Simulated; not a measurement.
# Ta2Sb: one candidate structure, part 3 of 4

Aim: relax Ta2Sb from this start, beta-cristobalite type (Fd-3m, No. 227), and see where it ends.

DFT PBE, scalar-relativistic, plane waves, PAW. Earlier steps stand in the parts before.

## (4) The relaxation

The input, input.yaml:

```yaml
crystal:
  lattice:
    - [0.0, 6.1267292815, 6.1267292815]
    - [6.1267292815, 0.0, 6.1267292815]
    - [6.1267292815, 6.1267292815, 0.0]
  atoms:
    - { symbol: Ta, position: [0.125, 0.125, 0.125] }
    - { symbol: Ta, position: [0.625, 0.125, 0.125] }
    - { symbol: Ta, position: [0.125, 0.125, 0.625] }
    - { symbol: Ta, position: [0.125, 0.625, 0.125] }
    - { symbol: Sb, position: [0.0, 0.0, 0.0] }
    - { symbol: Sb, position: [0.25, 0.25, 0.25] }
basis:
  ecutwfc: 420
kpoints:
  mp_grid: { grid: [6, 6, 6] }
hamiltonian:
  xc: pbe
scf:
  occupations: { method: gaussian, width: 0.1 }
output:
  forces: true
  stress: true
  eigenvalues: true
relax:
  adjacent_minimum: "off"
  f_tol: 0.01
  max_steps: 80
  cell: { stress_tol: 0.05 }
```

Started as:

```bash
$ dft run input.yaml --threads 1 --pin off --max-ram 2560MiB --backend cpu --events-out ev --progress --plain --runs-dir out
```

What it wrote:

```text
Warning: RAYON_NUM_THREADS=1 ignored (pool sized by the plan → 1); use --threads N
Engine: dft, x86_64-unknown-linux-gnu
Pseudopotentials: kind: paw
Pseudopotential: Ta, paw, valence charge 13, recommended cutoff 420 eV (normal), Ta.paw
Pseudopotential: Sb, paw, valence charge 15, recommended cutoff 420 eV (normal), Sb.paw
Functional definition: PBE
  parameter kappa = 0.804
  parameter beta = 0.06672455060314922
  exchange = pbe_x(kappa = kappa, mu = beta*pi^2/3)
  correlation = pbe_c(beta = beta)
Crystal: 6 atoms, lattice volume = 459.956 Å³
Basis set: ecut = 420 eV, 9089 PW (Γ), exchange–correlation on 120×120×120 points (8 copies of the dense FFT grid, shifted against one another)
Bands: 50, of which v1, the nominal top of the filled ones, is band 41 counted from 1 (40 counted from 0)
Symmetry: 48 space group operations
Space group: Fd-3m (ITA 227), of the structure as read, at distance tolerance 7.7e-5 Å
k-points: 16 of 216
Non-local potential: Ta, projectors of the file, l = 0: 3, l = 1: 2, l = 2: 2, l = 3: 1
Non-local potential: Sb, projectors of the file, l = 0: 2, l = 1: 2, l = 2: 2, l = 3: 2
PAW form: soft (Blöchl's): semilocal exchange-correlation on the pseudo side does not see the compensation charge
PAW one-centre angular grid: Ta, 590 points (default); XC on 64 Gauss nodes
PAW one-centre angular grid: Sb, 590 points (default); XC on 64 Gauss nodes
Initial density: superposition of atomic densities (neutral atoms: chi_scale 0, normalization atom), corrected by the library's trained network
Initial wavefunctions: pseudopotential atomic-orbital guess
Functional: x = pbe(κ = 0.804, μ = 0.2195149727645171), c = pbe(β = 0.06672455060314922)
SCF iter   1: F=—  HF=-52674.369878 eV  |F-HF|=—  |Δ(HF+E_count)|=         —  Δρ=1.20e-2  dr2=3.69e-1  ethr=1.77e-3  ⟨swp⟩=6.9  Hψ=2907  notcnv=0
preconditioner: auto → LDOS  [metal: Δε(μ)=0.008 eV  Ē_g=3.173 eV  σ=0.100 eV  W_gap=0.04  n_scr=58 (ndim 8)  ℏωp=9.5 eV  f_vac=0.398  D(μ)=23.31/eV (n_scr^D=180)  β→1.0]
SCF iter   2: F=—  HF=-52674.429475 eV  |F-HF|=—  |Δ(HF+E_count)|=   5.96e-2  Δρ=1.02e-2  dr2=4.02e-1  ethr=4.49e-4  ⟨swp⟩=2.4  Hψ=1735  notcnv=0
SCF iter   3: F=—  HF=-52674.329322 eV  |F-HF|=—  |Δ(HF+E_count)|=   1.00e-1  Δρ=1.84e-3  dr2=1.02e-2  ethr=4.49e-4  ⟨swp⟩=2.8  Hψ=1473  notcnv=0
SCF iter   4: F=—  HF=-52674.331403 eV  |F-HF|=—  |Δ(HF+E_count)|=   2.08e-3  Δρ=2.65e-4  dr2=4.69e-4  ethr=1.24e-5  ⟨swp⟩=2.1  Hψ=1167  notcnv=0
SCF iter   5: F=—  HF=-52674.331575 eV  |F-HF|=—  |Δ(HF+E_count)|=   1.72e-4  Δρ=1.08e-4  dr2=6.15e-5  ethr=5.72e-7  ⟨swp⟩=2.0  Hψ=1222  notcnv=0
SCF iter   6: F=—  HF=-52674.331801 eV  |F-HF|=—  |Δ(HF+E_count)|=   2.27e-4  Δρ=3.69e-5  dr2=1.22e-5  ethr=7.50e-8  ⟨swp⟩=2.0  Hψ=1215  notcnv=0
SCF iter   7: F=—  HF=-52674.331800 eV  |F-HF|=—  |Δ(HF+E_count)|=   8.04e-7  Δρ=1.26e-5  dr2=1.73e-6  ethr=1.49e-8  ⟨swp⟩=2.0  Hψ=1054  notcnv=0
SCF iter   8: F=—  HF=-52674.331800 eV  |F-HF|=—  |Δ(HF+E_count)|=   1.76e-7  Δρ=2.85e-6  dr2=1.05e-7  ethr=2.12e-9  ⟨swp⟩=2.0  Hψ=1054  notcnv=0
SCF iter   9: F=-52674.331800 eV  HF=-52674.331800 eV  |F-HF|=4.03e-9  |Δ(HF+E_count)|=   2.66e-8  Δρ=6.35e-7  dr2=2.99e-9  ethr=1.22e-10  ⟨swp⟩=7.4  Hψ=3029  notcnv=0
SCF 1 converged in 9 iterations: F = -52674.331800 eV  dr2 = 2.99e-9
relax step   1: F+E_penalty+E_count = -52674.33180046 eV  Δ(F+E_penalty+E_count) = +0.000e0 eV  max|allowed force component| = 5.011e-18 eV/Å  Δτ_max = 0.0000 Å  P = -0.074 GPa  Ω = 459.956 Å³  (9 SCF iters, dr2 threshold 1.00e-7 eV, accepted)
Crystal: 6 atoms, lattice volume = 457.647 Å³
Basis set: ecut = 420 eV, 8873 PW (Γ), exchange–correlation on 120×120×120 points (8 copies of the dense FFT grid, shifted against one another)
Initial density: handed on by an earlier stage of this run
Initial wavefunctions: those handed on with the density
iter 1 solved again at ethr=8.25e-7 eV; its pass at ethr=3.10e-3 eV (dr2=6.77e-4 eV) is discarded
SCF iter   1: F=—  HF=-52674.332258 eV  |F-HF|=—  |Δ(HF+E_count)|=         —  Δρ=3.25e-4  dr2=5.98e-4  ethr=8.25e-7  ⟨swp⟩=3.0  Hψ=3794  notcnv=0
preconditioner: auto → LDOS  [metal: Δε(μ)=0.003 eV  Ē_g=3.085 eV  σ=0.100 eV  W_gap=0.02  n_scr=58 (ndim 8)  ℏωp=9.5 eV  f_vac=0.414  D(μ)=23.92/eV (n_scr^D=228)  β→1.0]
SCF iter   2: F=—  HF=-52674.332289 eV  |F-HF|=—  |Δ(HF+E_count)|=   3.18e-5  Δρ=3.85e-4  dr2=5.50e-4  ethr=7.29e-7  ⟨swp⟩=2.0  Hψ=1489  notcnv=0
SCF iter   3: F=—  HF=-52674.332127 eV  |F-HF|=—  |Δ(HF+E_count)|=   1.62e-4  Δρ=3.74e-5  dr2=5.90e-6  ethr=6.71e-7  ⟨swp⟩=2.2  Hψ=1083  notcnv=0
SCF iter   4: F=—  HF=-52674.332396 eV  |F-HF|=—  |Δ(HF+E_count)|=   2.69e-4  Δρ=7.13e-6  dr2=2.30e-7  ethr=7.20e-9  ⟨swp⟩=2.8  Hψ=1543  notcnv=0
SCF iter   5: F=—  HF=-52674.332396 eV  |F-HF|=—  |Δ(HF+E_count)|=   1.59e-7  Δρ=1.73e-6  dr2=3.22e-8  ethr=2.81e-10  ⟨swp⟩=2.6  Hψ=1404  notcnv=0
SCF iter   6: F=-52674.332396 eV  HF=-52674.332396 eV  |F-HF|=4.58e-10  |Δ(HF+E_count)|=  4.07e-10  Δρ=8.09e-7  dr2=4.74e-9  ethr=1.67e-11  ⟨swp⟩=6.3  Hψ=2931  notcnv=0
SCF 2 converged in 6 iterations: F = -52674.332396 eV  dr2 = 4.74e-9
relax step   2: F+E_penalty+E_count = -52674.33239612 eV  Δ(F+E_penalty+E_count) = -5.957e-4 eV  max|allowed force component| = 1.850e-17 eV/Å  Δτ_max = 0.0000 Å  P = +0.017 GPa  Ω = 457.647 Å³  energy of the carried Pulay correction = +1.858e-4 eV  (6 SCF iters, dr2 threshold 1.37e-8 eV, accepted)
Initial wavefunctions: pseudopotential atomic-orbital guess (no wavefunctions were taken with the density)
iter 1 solved again at ethr=1.41e-6 eV; its pass at ethr=3.10e-3 eV (dr2=1.16e-3 eV) is discarded
SCF iter   1: F=—  HF=-52674.331941 eV  |F-HF|=—  |Δ(HF+E_count)|=         —  Δρ=6.50e-6  dr2=9.70e-8  ethr=1.41e-6  ⟨swp⟩=4.0  Hψ=5060  notcnv=0
eigensolver tolerance schedule: the retry pair's looser diagonalisation over-reported the residual by 11946.55 of it (diagonalisation noise at an unbounded share of the residual, at the tolerance the schedule requests for it); recorded, not acted on — ethr = c·dr2/N_el stays at c = 1.0e-1
preconditioner: auto → LDOS  [metal: Δε(μ)=0.003 eV  Ē_g=3.084 eV  σ=0.100 eV  W_gap=0.02  n_scr=58 (ndim 8)  ℏωp=9.5 eV  f_vac=0.414  D(μ)=23.90/eV (n_scr^D=228)  β→1.0]
SCF iter   2: F=—  HF=-52674.332190 eV  |F-HF|=—  |Δ(HF+E_count)|=   2.50e-4  Δρ=7.06e-6  dr2=2.13e-7  ethr=1.18e-10  ⟨swp⟩=4.6  Hψ=2344  notcnv=0
SCF iter   3: F=—  HF=-52674.332190 eV  |F-HF|=—  |Δ(HF+E_count)|=   5.10e-8  Δρ=1.83e-6  dr2=2.03e-8  ethr=1.18e-10  ⟨swp⟩=2.2  Hψ=1214  notcnv=0
SCF iter   4: F=—  HF=-52674.332190 eV  |F-HF|=—  |Δ(HF+E_count)|=   1.94e-9  Δρ=1.31e-6  dr2=1.13e-8  ethr=2.48e-11  ⟨swp⟩=2.0  Hψ=827  notcnv=0
SCF iter   5: F=—  HF=-52674.332190 eV  |F-HF|=—  |Δ(HF+E_count)|=   2.22e-9  Δρ=4.21e-7  dr2=1.60e-9  ethr=1.38e-11  ⟨swp⟩=2.0  Hψ=991  notcnv=0
SCF iter   6: F=—  HF=-52674.332190 eV  |F-HF|=—  |Δ(HF+E_count)|=  3.13e-10  Δρ=1.30e-7  dr2=8.81e-11  ethr=1.95e-12  ⟨swp⟩=2.2  Hψ=1125  notcnv=0
SCF iter   7: F=-52674.332190 eV  HF=-52674.332190 eV  |F-HF|=0.00e0  |Δ(HF+E_count)|=  1.46e-11  Δρ=3.47e-8  dr2=4.79e-12  ethr=1.00e-12  ⟨swp⟩=5.2  Hψ=2682  notcnv=0
SCF 3 converged in 7 iterations: F = -52674.332190 eV  dr2 = 4.79e-12
relax step   3: F+E_penalty+E_count = -52674.33219012 eV  Δ(F+E_penalty+E_count) = +2.060e-4 eV  max|allowed force component| = 2.467e-17 eV/Å  Δτ_max = 0.0000 Å  P = +0.017 GPa  Ω = 457.647 Å³  stress off target by 1.73e-2 GPa  SCF on the basis re-selected at this cell (its energy is not comparable with the rows above)  (7 SCF iters)
basis re-selected at this cell: Δ(F+E_penalty+E_count) = +2.060e-4 eV, ΔP = -0.000 GPa vs the last step (what re-selecting the basis moved, of the pressure what is left beyond the Pulay correction that the steps carried, after the strain that the cell walked since its last selection, with what the two solves' SCF thresholds leave and, on support functions, any second-order correction that the steps lacked; it is no measure of the basis error at this ecutwfc). This SCF's stress stands 1.73e-2 GPa from its target on what of the cell is left free (relax.cell.stress_tol is 5.00e-2 GPa) and its largest allowed force component is 2.47e-17 eV/Å (relax.f_tol is 1.00e-2 eV/Å): within both
SCF converged after 7 iterations
Free energy (F): -52674.332190 eV
Harris-Foulkes:  -52674.332190 eV  (|F-HF|=0.00e0)
Internal energy: -52674.212670 eV  (E = F + TS)
E sigma→0 (E₀):  -52674.272430 eV
Entropy (-TS):   -0.119520 eV (-19.920 meV/atom)
Fermi energy:    1.347162 eV
--- Per-component energies (eV) ---
  E_band       = -1944.541105
  E_kinetic    = 1856.930658
  E_local      = -14432.350961  (includes V_loc(G=0)·N_el)
  E_nonlocal   = 786.405959
  E_hartree    = 6132.306261
  E_xc         = -1128.867523
  E_vxc        = -979.247589  (∫ρ·V_xc dr)
  E_paw        = -42737.413576  (= ΣΔE_a)
  E_vpaw       = -1440.892199  (= ΣTr[D̂ρ^β])
  E_aug_tail   = 0.000608  (compensation charges beyond the density's cutoff)
  E_ewald      = -3151.224098
  E_smearing   = -0.119520  (= −TS)
  E_closure    = -0.000000  (closes the sum)
  Σ components = -52674.332190   (vs F -52674.332190, Δ=0.00e0)
--- Forces (eV/Å), atoms counted from 1 ---
  atom   1  Ta     0.00000000    -0.00000000     0.00000000
  atom   2  Ta     0.00000000    -0.00000000    -0.00000000
  atom   3  Ta     0.00000000    -0.00000000     0.00000000
  atom   4  Ta     0.00000000    -0.00000000    -0.00000000
  atom   5  Sb    -0.00000000    -0.00000000    -0.00000000
  atom   6  Sb     0.00000000    -0.00000000     0.00000000
  max |Σ_I F_I| component: 1.04e-17 eV/Å
--- Stress (GPa, compression-positive) ---
        0.017322       0.000000       0.000000
        0.000000       0.017322      -0.000000
        0.000000       0.000000       0.017322
  P = ⅓ Tr σ = 0.0173 GPa (0.173 kbar)
--- Band table (eV; the first three rows and the last of 16) ---
  k-point 0: bands = ["-67.6306", "-67.6304", "-67.6304", "-67.6304", "-34.2385", "-34.2385", "-34.2373", "-34.2373", "-34.2373", "-34.2335", "-34.2335", "-34.2335", "-33.8265", "-33.8201", "-33.8201", "-33.8201", "-27.2093", "-27.2093", "-27.2093", "-27.1689", "-27.1689", "-27.1689", "-27.1580", "-27.1580", "-27.1536", "-27.1536", "-8.9668", "-7.6344", "-2.9367", "-2.9367", "-2.9367", "-0.3755", "-0.3755", "-0.3755", "0.0102", "0.7419", "0.7419", "1.0587", "1.0587", "1.0587", "1.2576", "1.2576", "1.2576", "1.8363", "1.8363", "1.8363", "1.8981", "1.8981", "1.9567", "1.9567"]
  k-point 1: bands = ["-67.6306", "-67.6304", "-67.6304", "-67.6304", "-34.2384", "-34.2384", "-34.2373", "-34.2371", "-34.2371", "-34.2338", "-34.2338", "-34.2336", "-33.8262", "-33.8204", "-33.8201", "-33.8201", "-27.2092", "-27.2092", "-27.2072", "-27.1710", "-27.1690", "-27.1690", "-27.1578", "-27.1578", "-27.1538", "-27.1538", "-8.9158", "-7.7238", "-2.9134", "-2.9134", "-2.7876", "-0.6543", "-0.5071", "-0.5071", "0.0935", "0.8080", "0.8080", "1.0365", "1.0804", "1.0804", "1.2973", "1.2973", "1.3494", "1.8236", "1.8236", "1.8347", "1.8824", "1.8824", "1.9672", "1.9672"]
  k-point 2: bands = ["-67.6306", "-67.6304", "-67.6304", "-67.6304", "-34.2382", "-34.2382", "-34.2373", "-34.2367", "-34.2367", "-34.2345", "-34.2345", "-34.2335", "-33.8254", "-33.8212", "-33.8201", "-33.8201", "-27.2089", "-27.2089", "-27.2019", "-27.1764", "-27.1693", "-27.1693", "-27.1572", "-27.1572", "-27.1543", "-27.1543", "-8.7875", "-7.9249", "-2.8635", "-2.8635", "-2.4000", "-1.1861", "-0.7287", "-0.7287", "0.2400", "0.9043", "0.9043", "0.9559", "1.1313", "1.1313", "1.3684", "1.3684", "1.3705", "1.6773", "1.6773", "1.8316", "1.8697", "1.8697", "2.0387", "2.0387"]
  k-point 15: bands = ["-67.6305", "-67.6305", "-67.6304", "-67.6304", "-34.2378", "-34.2378", "-34.2368", "-34.2368", "-34.2356", "-34.2356", "-34.2346", "-34.2346", "-33.8233", "-33.8233", "-33.8201", "-33.8201", "-27.2083", "-27.2083", "-27.1892", "-27.1892", "-27.1700", "-27.1700", "-27.1558", "-27.1558", "-27.1557", "-27.1557", "-8.3961", "-8.3961", "-2.7323", "-2.7323", "-1.7348", "-1.7348", "-1.1384", "-1.1384", "0.6454", "0.6454", "1.1196", "1.1196", "1.2475", "1.2475", "1.2584", "1.2584", "1.5528", "1.5528", "1.6464", "1.6464", "1.6645", "1.6645", "1.8489", "1.8489"]
--- Relaxed structure (2 steps of the walk, 2 accepted, 1 SCFs on fresh bases) ---
  F+E_penalty+E_count = -52674.33219012 eV   max|allowed force component| = 2.467e-17 eV/Å   (the final SCF, on the basis selected at the relaxed cell)
  cell:  # Å, volume = 457.6470 Å³
    - [0.0, 6.1164608579387325, 6.1164608579387325]
    - [6.1164608579387325, -5.174987220909583e-35, 6.1164608579387325]
    - [6.1164608579387325, 6.1164608579387325, -5.174987220909583e-35]
  atoms:
    - { symbol: Ta, position: [0.125, 0.125, 0.125] }
    - { symbol: Ta, position: [0.625, 0.125, 0.125] }
    - { symbol: Ta, position: [0.125, 0.125, 0.625] }
    - { symbol: Ta, position: [0.125, 0.625, 0.125] }
    - { symbol: Sb, position: [-4.529678763819222e-36, 7.094677581885519e-37, 5.9486142801963286e-36] }
    - { symbol: Sb, position: [0.25, 0.25, 0.25] }
```

It took 39 s on 1 thread of Intel Xeon 6975P-C (Granite Rapids), shared host; peak memory 0.82 GiB.

Relaxation path:

```
step  energy from step 1 (eV/cell)  largest force component (eV/Å)  pressure (GPa)  volume (Å³)
   1                        0.0000                          0.0000           -0.07       459.96
   2                       -0.0006                          0.0000            0.02       457.65
   3                       -0.0004                          0.0000            0.02       457.65
```

Step 1 is the start. Step 3 repeats the geometry before it on a plane-wave basis chosen anew for that cell, so its energy need not be comparable with the rows above.

Lengths and angles in the start's conventional setting:

|  | before | after | change |
| --- | --- | --- | --- |
| a (Å) | 12.253 | 12.233 | -0.2 % |
| b (Å) | 12.253 | 12.233 | -0.2 % |
| c (Å) | 12.253 | 12.233 | -0.2 % |
| volume (Å³/atom) | 76.66 | 76.27 | -0.5 % |
| shortest distance (Å) | 2.653 | 2.649 | -0.2 % |
| space group (0.01 Å) | Fd-3m | Fd-3m | same |

Forces and stress were held to the start's 48 operations: a distortion of lower symmetry was not tested.

(Part 3 of 4 ends here.)
